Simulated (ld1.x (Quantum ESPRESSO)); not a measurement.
# How the scale of all radii shapes a PAW potential for Cf

Aim: generate and test one potential in full, then change the scale of all radii and see what happens to hardness, ghosts and transferability.

Method: ld1.x (Quantum ESPRESSO) 7.5, LDA (PZ), scalar-relativistic.

### Step 1. The atom and the settings

The settings as typed:

* element: californium (Cf, Z = 98)
* type: PAW
* frozen core: [Xe] 4f14 5d10
* valence charge: 20
* reference configuration: 5f10 6s2 6p6 6d0 7s2 7p0
* partial waves: 6s (bound): rcut 2.04, rcutus 2.16 bohr; 7s (bound): rcut 2.04, rcutus 2.16 bohr; 6p (bound): rcut 2.64, rcutus 2.86 bohr; 7p (bound, empty): rcut 2.64, rcutus 2.86 bohr; 6d (bound, empty): rcut 4.42, rcutus 5.08 bohr; 6d channel at 1.15 Ry: rcut 4.42, rcutus 5.08 bohr; 5f (bound): rcut 1.26, rcutus 1.68 bohr; 5f channel at 2.3 Ry: rcut 1.26, rcutus 1.68 bohr
* local potential: all-electron potential smoothed inside 1.50 bohr (lloc = -1)
* core correction: Bessel-smoothed model core inside 0.70 bohr
* augmentation charge: BESSEL, radius 1.02 bohr

### Step 2. Generation of the first potential

File Cf.in:

```
 &input
   title='Cf', zed=98., rel=1, dft='PZ', iswitch=3,
   config='[Rn] 5f10 6d0 7s2 7p0',
   nld=4, rlderiv=5.50, eminld=-6.0, emaxld=5.0, deld=0.02
 /
 &inputp
   pseudotype=3, lpaw=.true., tm=.true., lloc=-1, rcloc=1.50,
   nlcc=.true., new_core_ps=.true., rcore=0.70,
   which_augfun='BESSEL', rmatch_augfun=1.02,
   file_pseudopw='Cf.UPF', file_wfcaegen='ae.wfc', file_wfcncgen='nc.wfc', file_beta='beta', file_chi='chi', file_wfcusgen='us.wfc'
 /
8
6S  1  0   2.00   0.00  2.04  2.16  0.0
7S  2  0   2.00   0.00  2.04  2.16  0.0
6P  2  1   6.00   0.00  2.64  2.86  0.0
7P  3  1   0.00   0.00  2.64  2.86  0.0
6D  3  2   0.00   0.00  4.42  5.08  0.0
6D  3  2   0.00   1.15  4.42  5.08  0.0
5F  4  3  10.00   0.00  1.26  1.68  0.0
5F  4  3   0.00   2.30  1.26  1.68  0.0
 &test
   configts(1)='5f10 6s2 6p6 6d0 7s2 7p0'
 /
```

On the command line:

```bash
ld1.x < Cf.in > Cf.out
```

Output in Cf.out (without the banner and most projector matrices):

```text
     Program LD1 v.7.5
     --------------------------- All-electron run ----------------------------

     Cf
     scalar relativistic calculation

     atomic number is 98.00
     dft =PZ   lsd =0 sic =0 latt =0  beta=0.20 tr2=1.0E-14
     Exchange-correlation= PZ
                           (   1   1   0   0   0   0   0)
     mesh =1297 r(mesh) = 100.99111 a.u. xmin = -7.00 dx = 0.01250
     1 Ry =  13.60569312 eV, c = 137.03599908

     n l     nl                  e(Ry)          e(Ha)          e(eV)
     1 0     1S 1( 2.00)     -9976.4847     -4988.2424   -135736.9894
     2 0     2S 1( 2.00)     -1911.9482      -955.9741    -26013.3801
     2 1     2P 1( 6.00)     -1547.9975      -773.9988    -21061.5790
     3 0     3S 1( 2.00)      -492.2532      -246.1266     -6697.4458
     3 1     3P 1( 6.00)      -392.8370      -196.4185     -5344.8202
     4 0     4S 1( 2.00)      -129.8346       -64.9173     -1766.4902
     4 1     4P 1( 6.00)       -97.4844       -48.7422     -1326.3426
     3 2     3D 1(10.00)      -315.4721      -157.7360     -4292.2165
     5 0     5S 1( 2.00)       -29.5992       -14.7996      -402.7177
     5 1     5P 1( 6.00)       -19.2698        -9.6349      -262.1786
     4 2     4D 1(10.00)       -68.0555       -34.0277      -925.9421
     6 0     6S 1( 2.00)        -4.1575        -2.0788       -56.5657
     5 2     5D 1(10.00)        -9.2947        -4.6474      -126.4614
     4 3     4F 1(14.00)       -37.8916       -18.9458      -515.5408
     6 1     6P 1( 6.00)        -1.7891        -0.8946       -24.3426
     5 3     5F 1(10.00)        -0.3103        -0.1552        -4.2224
     6 2     6D 1( 0.00)        -0.0694        -0.0347        -0.9439
     7 0     7S 1( 2.00)        -0.3073        -0.1537        -4.1811
     7 1     7P 1( 0.00)        -0.0684        -0.0342        -0.9305

     final scf error:  8.1E-15 reached in  24 iterations

     Etot =  -65859.486342 Ry,  -32929.743171 Ha, -896063.960408 eV

     Ekin =   79969.599427 Ry,   39984.799714 Ha, 1088041.828979 eV
     Encl = -169090.125223 Ry,  -84545.062611 Ha,-2300588.353912 eV
     Eh   =   24290.017304 Ry,   12145.008652 Ha,  330482.521388 eV
     Exc  =   -1028.977850 Ry,    -514.488925 Ha,  -13999.956862 eV

     normalization and overlap integrals

     s(1S/1S) =  1.000000  <r> =   0.0124  <r2> =    0.0002  r(max) =   0.0072
     s(2S/2S) =  1.000000  <r> =   0.0519  <r2> =    0.0032  r(max) =   0.0435
     s(2P/2P) =  1.000000  <r> =   0.0494  <r2> =    0.0030  r(max) =   0.0379
     s(3S/3S) =  1.000000  <r> =   0.1342  <r2> =    0.0207  r(max) =   0.1243
     s(3P/3P) =  1.000000  <r> =   0.1401  <r2> =    0.0228  r(max) =   0.1291
     s(4S/4S) =  1.000000  <r> =   0.2888  <r2> =    0.0941  r(max) =   0.2767
     s(4P/4P) =  1.000000  <r> =   0.3142  <r2> =    0.1121  r(max) =   0.2982
     s(3D/3D) =  1.000000  <r> =   0.1279  <r2> =    0.0191  r(max) =   0.1057
     s(5S/5S) =  1.000000  <r> =   0.5883  <r2> =    0.3869  r(max) =   0.5641
     s(5P/5P) =  1.000000  <r> =   0.6668  <r2> =    0.4991  r(max) =   0.6313
     s(4D/4D) =  1.000000  <r> =   0.3249  <r2> =    0.1213  r(max) =   0.3020
     s(6S/6S) =  1.000000  <r> =   1.3001  <r2> =    1.8911  r(max) =   1.1794
     s(5D/5D) =  1.000000  <r> =   0.7731  <r2> =    0.6790  r(max) =   0.7065
     s(4F/4F) =  1.000000  <r> =   0.3157  <r2> =    0.1159  r(max) =   0.2567
     s(6P/6P) =  1.000000  <r> =   1.6611  <r2> =    3.1231  r(max) =   1.4406
     s(5F/5F) =  1.000000  <r> =   1.2047  <r2> =    1.8451  r(max) =   0.8737
     s(6D/6D) =  1.000000  <r> =   3.8128  <r2> =   18.5142  r(max) =   2.4352
     s(7S/7S) =  1.000000  <r> =   3.8837  <r2> =   17.1715  r(max) =   3.2464
     s(7P/7P) =  1.000000  <r> =   6.1859  <r2> =   44.3056  r(max) =   5.0281

     ------------------------ End of All-electron run ------------------------

     --------------------- Generating PAW atomic setup --------------------

      Generating local potential from pseudized AE potential:
      Matching radius rcloc =   1.5000

      Local pseudo, rcloc= 1.514 Estimated cut-off energy=    11.04 Ry

      Computing core charge for nlcc:

       r > 0.71 : true rho core
      Core charge pseudized with two Bessel functions
      Integrated core pseudo-charge :  28.44
      Wfc-us  6S rcutus= 2.149  Estimated cut-off energy=    12.16 Ry
      Wfc-us  7S rcutus= 2.149  Estimated cut-off energy=    24.41 Ry
      Wfc-us  6P rcutus= 2.829  Estimated cut-off energy=    10.84 Ry
      Wfc-us  7P rcutus= 2.829  Estimated cut-off energy=    20.18 Ry
      Wfc-us  6D rcutus= 5.028  Estimated cut-off energy=     4.58 Ry
      Wfc-us  6D rcutus= 5.028  Estimated cut-off energy=     5.29 Ry
      Wfc-us  5F rcutus= 1.674  Estimated cut-off energy=    56.93 Ry
      Wfc-us  5F rcutus= 1.674  Estimated cut-off energy=    95.43 Ry

     Required augmentation: BESSEL   radius:    1.020000
     Suggested rho cutoff for augmentation: 146.32 Ry

     Estimated PAW energy =-1242.968223 Ryd

     The PAW screened D coefficients
    15.02706     7.90771     0.00000     0.00000     0.00000     0.00000
     0.00000     0.00000
     7.90771     3.95820     0.00000     0.00000     0.00000     0.00000
     0.00000     0.00000
     0.00000     0.00000     0.87292     1.53925     0.00000     0.00000
     0.00000     0.00000
     0.00000     0.00000     1.53925     1.09998     0.00000     0.00000
     0.00000     0.00000
     0.00000     0.00000     0.00000     0.00000    -0.06436     0.03744
     0.00000     0.00000
     0.00000     0.00000     0.00000     0.00000     0.03744     0.16273
     0.00000     0.00000
     0.00000     0.00000     0.00000     0.00000     0.00000     0.00000
    -1.43888    -1.11474
     0.00000     0.00000     0.00000     0.00000     0.00000     0.00000
    -1.11474    -4.35179

     The PAW descreened D coefficients (US)
    -1.30979    -2.43492     0.00000     0.00000     0.00000     0.00000
     0.00000     0.00000
    -2.43492    -1.68216     0.00000     0.00000     0.00000     0.00000
     0.00000     0.00000
     0.00000     0.00000     9.25397    -3.54447     0.00000     0.00000
     0.00000     0.00000
     0.00000     0.00000    -3.54447    -3.60949     0.00000     0.00000
     0.00000     0.00000
     0.00000     0.00000     0.00000     0.00000    13.10005     8.34869
     0.00000     0.00000
     0.00000     0.00000     0.00000     0.00000     8.34869     1.63230
     0.00000     0.00000
     0.00000     0.00000     0.00000     0.00000     0.00000     0.00000
    11.34820     1.44233
     0.00000     0.00000     0.00000     0.00000     0.00000     0.00000
     1.44233   -10.30037

     ------------------- End of pseudopotential generation -------------------

     [... the all-electron block is printed once more ...]


     Computing logarithmic derivative in   5.52234
     Computing logarithmic derivative in   5.52234
     Computing the partial wave expansion
     R is outside the sphere for l=    0 j= 0.00
     R is outside the sphere for l=    0 j= 0.00
     R is outside the sphere for l=    1 j= 0.00
     R is outside the sphere for l=    1 j= 0.00
     R is outside the sphere for l=    2 j= 0.00
     R is outside the sphere for l=    2 j= 0.00
     R is outside the sphere for l=    3 j= 0.00
     R is outside the sphere for l=    3 j= 0.00

     ---------------------- Testing the pseudopotential ----------------------

     Cf
     scalar relativistic calculation

     atomic number is 98.00   valence charge is 20.00
     dft = SLA  PZ   NOGX NOGC   lsd =0 sic =0 latt =0  beta=0.20 tr2=1.0E-14
     mesh =1297 r(mesh) = 100.99111 xmin = -7.00 dx = 0.01250

     n l     nl             e AE (Ry)        e PS (Ry)    De AE-PS (Ry)
     4 3     5F   1(10.00)       -0.31034       -0.31036        0.00002
     1 0     6S   1( 2.00)       -4.15750       -4.15733       -0.00017
     2 1     6P   1( 6.00)       -1.78914       -1.78908       -0.00007
     3 2     6D   1( 0.00)       -0.06937       -0.06919       -0.00018
     2 0     7S   1( 2.00)       -0.30731       -0.30728       -0.00002
     3 1     7P   1( 0.00)       -0.06839       -0.06838       -0.00001

     eps = 5.8E-15  iter = 17

     Etot =  -65859.486342 Ry,  -32929.743171 Ha, -896063.960408 eV
     Etotps = -1242.968225 Ry,    -621.484113 Ha,  -16911.444237 eV

     Ekin =     513.028816 Ry,     256.514408 Ha,    6980.112631 eV
     Encl =    -964.560611 Ry,    -482.280305 Ha,  -13123.515671 eV
     Ehrt =     237.540776 Ry,     118.770388 Ha,    3231.906899 eV
     Ecxc =   -1028.977206 Ry,    -514.488603 Ha,  -13999.948097 eV
     (Ecc =     -92.975598 Ry,     -46.487799 Ha,   -1264.997461 eV)

     ---------------------- End of pseudopotential test ----------------------
```

Run time: 1.8 s. Hardware: 1 thread, shared host. This counts the later configuration tests of the new file too.

All-electron and pseudo partial waves u(r) = r·R(r), from the program's wave files:

```csv
r (bohr),7p AE,7p PS,6d AE,6d PS
0.254,-0.0688,-0.0534,0.1328,0.0007
0.508,0.0989,-0.1874,-0.1660,0.0055
0.762,0.0079,-0.3375,-0.1505,0.0178
1.016,-0.1261,-0.4340,0.0617,0.0400
1.270,-0.1728,-0.4356,0.2558,0.0728
1.524,-0.1473,-0.3457,0.3868,0.1157
1.778,-0.0838,-0.2035,0.4639,0.1662
2.032,-0.0058,-0.0577,0.5036,0.2209
2.286,0.0734,0.0604,0.5193,0.2757
2.540,0.1471,0.1461,0.5199,0.3264
2.794,0.2125,0.2125,0.5114,0.3692
3.048,0.2688,0.2688,0.4973,0.4012
3.302,0.3158,0.3158,0.4800,0.4212
3.556,0.3542,0.3542,0.4608,0.4291
3.810,0.3845,0.3845,0.4405,0.4262
4.064,0.4075,0.4075,0.4197,0.4148
4.318,0.4240,0.4240,0.3987,0.3978
4.572,0.4346,0.4346,0.3778,0.3779
4.826,0.4402,0.4402,0.3572,0.3573
5.080,0.4414,0.4414,0.3370,0.3370
5.334,0.4388,0.4388,0.3174,0.3174
5.588,0.4331,0.4331,0.2983,0.2983
5.842,0.4248,0.4248,0.2800,0.2800
6.096,0.4143,0.4143,0.2623,0.2623
6.350,0.4022,0.4022,0.2455,0.2455
6.604,0.3887,0.3887,0.2294,0.2294
```

### Step 3. Configuration tests

File Cf.test.in:

```
 &input
   title='Cf', zed=98., rel=1, dft='PZ', iswitch=2,
   config='[Rn] 5f10 6d0 7s2 7p0'
 /
 &test
   file_pseudo='Cf.UPF', nconf=10,
   configts(1)='5f10 6s2 6p6 6d0 7s2 7p0',
   configts(2)='5f10 6s2 6p6 6d0 7s1 7p0',
   configts(3)='5f10 6s2 6p6 6d0 7s0 7p0',
   configts(4)='5f9 6s2 6p6 6d0 7s0 7p0',
   configts(5)='5f10 6s2 6p5 6d0 7s2 7p0',
   configts(6)='5f10 6s2 6p6 6d0.5 7s1.5 7p0',
   configts(7)='5f9 6s2 6p6 6d1 7s1 7p0',
   configts(8)='5f11 6s2 6p6 6d0 7s0 7p0',
   configts(9)='5f10 6s2 6p6 6d0 7s2 7p0', lsdts(9)=1,
   configts(10)='5f10 6s2 6p6 6d0 7s1 7p0', lsdts(10)=1
 /
```

On the command line:

```bash
ld1.x < Cf.test.in > Cf.test.out
```

Cf.test.out, the pseudopotential blocks, each with the warnings that came before it:

```text
     ---------------------- Testing the pseudopotential ----------------------

     Cf
     scalar relativistic calculation

     atomic number is 98.00   valence charge is 20.00
     dft =SLA  PZ   NOGX NOGC   lsd =0 sic =0 latt =0  beta=0.20 tr2=1.0E-14
     mesh =1297 r(mesh) = 100.99111 xmin = -7.00 dx = 0.01250

     n l     nl             e AE (Ry)        e PS (Ry)    De AE-PS (Ry)
     4 3     5F   1(10.00)       -0.31034       -0.31036        0.00002
     1 0     6S   1( 2.00)       -4.15750       -4.15733       -0.00017
     2 1     6P   1( 6.00)       -1.78914       -1.78908       -0.00007
     3 2     6D   1( 0.00)       -0.06937       -0.06919       -0.00018
     2 0     7S   1( 2.00)       -0.30731       -0.30728       -0.00002
     3 1     7P   1( 0.00)       -0.06839       -0.06838       -0.00001

     eps = 6.0E-15  iter = 17

     Etot =  -65859.486342 Ry,  -32929.743171 Ha, -896063.960409 eV
     Etotps = -1242.968225 Ry,    -621.484113 Ha,  -16911.444237 eV

     Ekin =     513.028816 Ry,     256.514408 Ha,    6980.112632 eV
     Encl =    -964.560611 Ry,    -482.280305 Ha,  -13123.515671 eV
     Ehrt =     237.540776 Ry,     118.770388 Ha,    3231.906899 eV
     Ecxc =   -1028.977206 Ry,    -514.488603 Ha,  -13999.948097 eV
     (Ecc =     -92.975598 Ry,     -46.487799 Ha,   -1264.997461 eV)

     ---------------------- End of pseudopotential test ----------------------

     Warning: n=3, l=2 expected 0 nodes, found 1
     ---------------------- Testing the pseudopotential ----------------------

     Cf
     scalar relativistic calculation

     atomic number is 98.00   valence charge is 20.00
     dft =SLA  PZ   NOGX NOGC   lsd =0 sic =0 latt =0  beta=0.20 tr2=1.0E-14
     mesh =1297 r(mesh) = 100.99111 xmin = -7.00 dx = 0.01250

     n l     nl             e AE (Ry)        e PS (Ry)    De AE-PS (Ry)
     4 3     5F   1(10.00)       -0.80290       -0.78645       -0.01646  !
     1 0     6S   1( 2.00)       -4.65371       -4.64136       -0.01234  !
     2 1     6P   1( 6.00)       -2.28400       -2.27764       -0.00636  !
     3 2     6D   1( 0.00)       -0.49541       -0.50766        0.01225  !
     2 0     7S   1( 1.00)       -0.71060       -0.70994       -0.00065
     3 1     7P   1( 0.00)       -0.38576       -0.38649        0.00073

     eps = 1.2E-15  iter = 31

     Etot =  -65858.982024 Ry,  -32929.491012 Ha, -896057.098811 eV
     Etotps = -1242.463348 Ry,    -621.231674 Ha,  -16904.575023 eV
     dEtot_ae =       0.504318 Ry
     dEtot_ps =       0.504878 Ry,   Delta E=      -0.000560 Ry

     Ekin =     515.267642 Ry,     257.633821 Ha,    7010.573416 eV
     Encl =    -957.167604 Ry,    -478.583802 Ha,  -13022.928684 eV
     Ehrt =     228.179175 Ry,     114.089587 Ha,    3104.535826 eV
     Ecxc =   -1028.742561 Ry,    -514.371280 Ha,  -13996.755581 eV
     (Ecc =     -92.975598 Ry,     -46.487799 Ha,   -1264.997461 eV)

     ---------------------- End of pseudopotential test ----------------------
```

8 tests gave no usable energy difference (5f10 6s2 6p6 6d0 7s0 7p0; 5f9 6s2 6p6 6d0 7s0 7p0; 5f10 6s2 6p5 6d0 7s2 7p0; 5f10 6s2 6p6 6d0.5 7s1.5 7p0; others); the test run stopped with "negative rho".

The tests as a table, with energies relative to 5f10 6s2 6p6 6d0 7s2 7p0. A star marks tests that logged a warning.

```csv
valence configuration,charge,ΔE all-electron (eV),error AE − PS (meV)
5f10 6s2 6p6 6d0 7s1 7p0 *,+1,6.862,-7.6
```

### Step 4. Scattering by logarithmic derivatives

Taken from the files of the generation run. The phase is arctan(r·u′/u) with u = r·R, unwrapped, with energies in Ry. A pole is an energy at which the radial function vanishes at the test radius. The pseudo phase is shifted by a multiple of π to meet the all-electron one at the reference energy. Levels narrower than the energy grid can be missing from the poles. Where the grid stepped over a known ghost or core level, its pole and its step of π were put in at the level's energy. Left out: p, where the overlap operator is not positive , so their phases aren't trusted. The last column is the largest difference on the grid between −1 and +1 Ry.

```tsv
channel	radius (bohr)	reference (Ry)	poles AE	poles PS	window around the reference with phases within 0.05 rad (Ry)	largest difference near zero (rad)
s	5.52	-0.31	-0.17, 1.48, 4.10	-5.38, -0.17, 1.48, 4.11	above -5.4	0.001
d	5.52	-0.07	0.02, 1.25, 3.42	0.02, 1.25, 1.99, 4.11	below 0.4	0.136
f	5.52	-0.31	1.04, 2.73	1.04, 2.73	the whole range	0.000
```

Phases (rad) along the scan:

```csv
E (Ry),d AE,d PS,f AE,f PS
-6.00,1.497,1.497,1.498,1.498
-5.48,1.493,1.493,1.495,1.495
-4.96,1.489,1.489,1.491,1.491
-4.44,1.485,1.485,1.487,1.487
-3.92,1.479,1.479,1.482,1.482
-3.40,1.472,1.472,1.475,1.475
-2.88,1.464,1.464,1.468,1.468
-2.36,1.452,1.452,1.458,1.458
-1.84,1.436,1.436,1.444,1.444
-1.32,1.412,1.411,1.425,1.425
-0.80,1.364,1.363,1.392,1.392
-0.28,1.168,1.165,1.338,1.338
0.24,-1.890,-1.905,0.999,0.999
0.76,-4.407,-4.420,-1.380,-1.380
1.28,-4.720,-4.721,-1.675,-1.675
1.80,-4.887,-6.952,-3.300,-3.299
2.32,-7.128,-8.016,-4.620,-4.620
2.84,-7.759,-10.313,-4.731,-4.731
3.36,-7.847,-10.891,-4.842,-4.842
3.88,-7.909,-10.973,-6.559,-6.594
4.40,-8.029,-11.022,-7.743,-7.745
4.92,-10.300,-11.081,-7.829,-7.830
```

### Step 5. Plane-wave convergence, by spherical Bessel functions

This step uses the generator's waves and projectors in a separate script. Basis: spherical Bessel functions vanishing at 20 bohr, q² up to the cutoff; potential fixed at the reference.

No cutoffs are read. The overlap operator is not positive in p (lowest eigenvalue -0.391), so the test is not defined there. Ghost test: ghost state, bound below the all-electron valence or empty levels of the same l: s at -73.2 eV (p not tested).

[end of part 1 of 2]
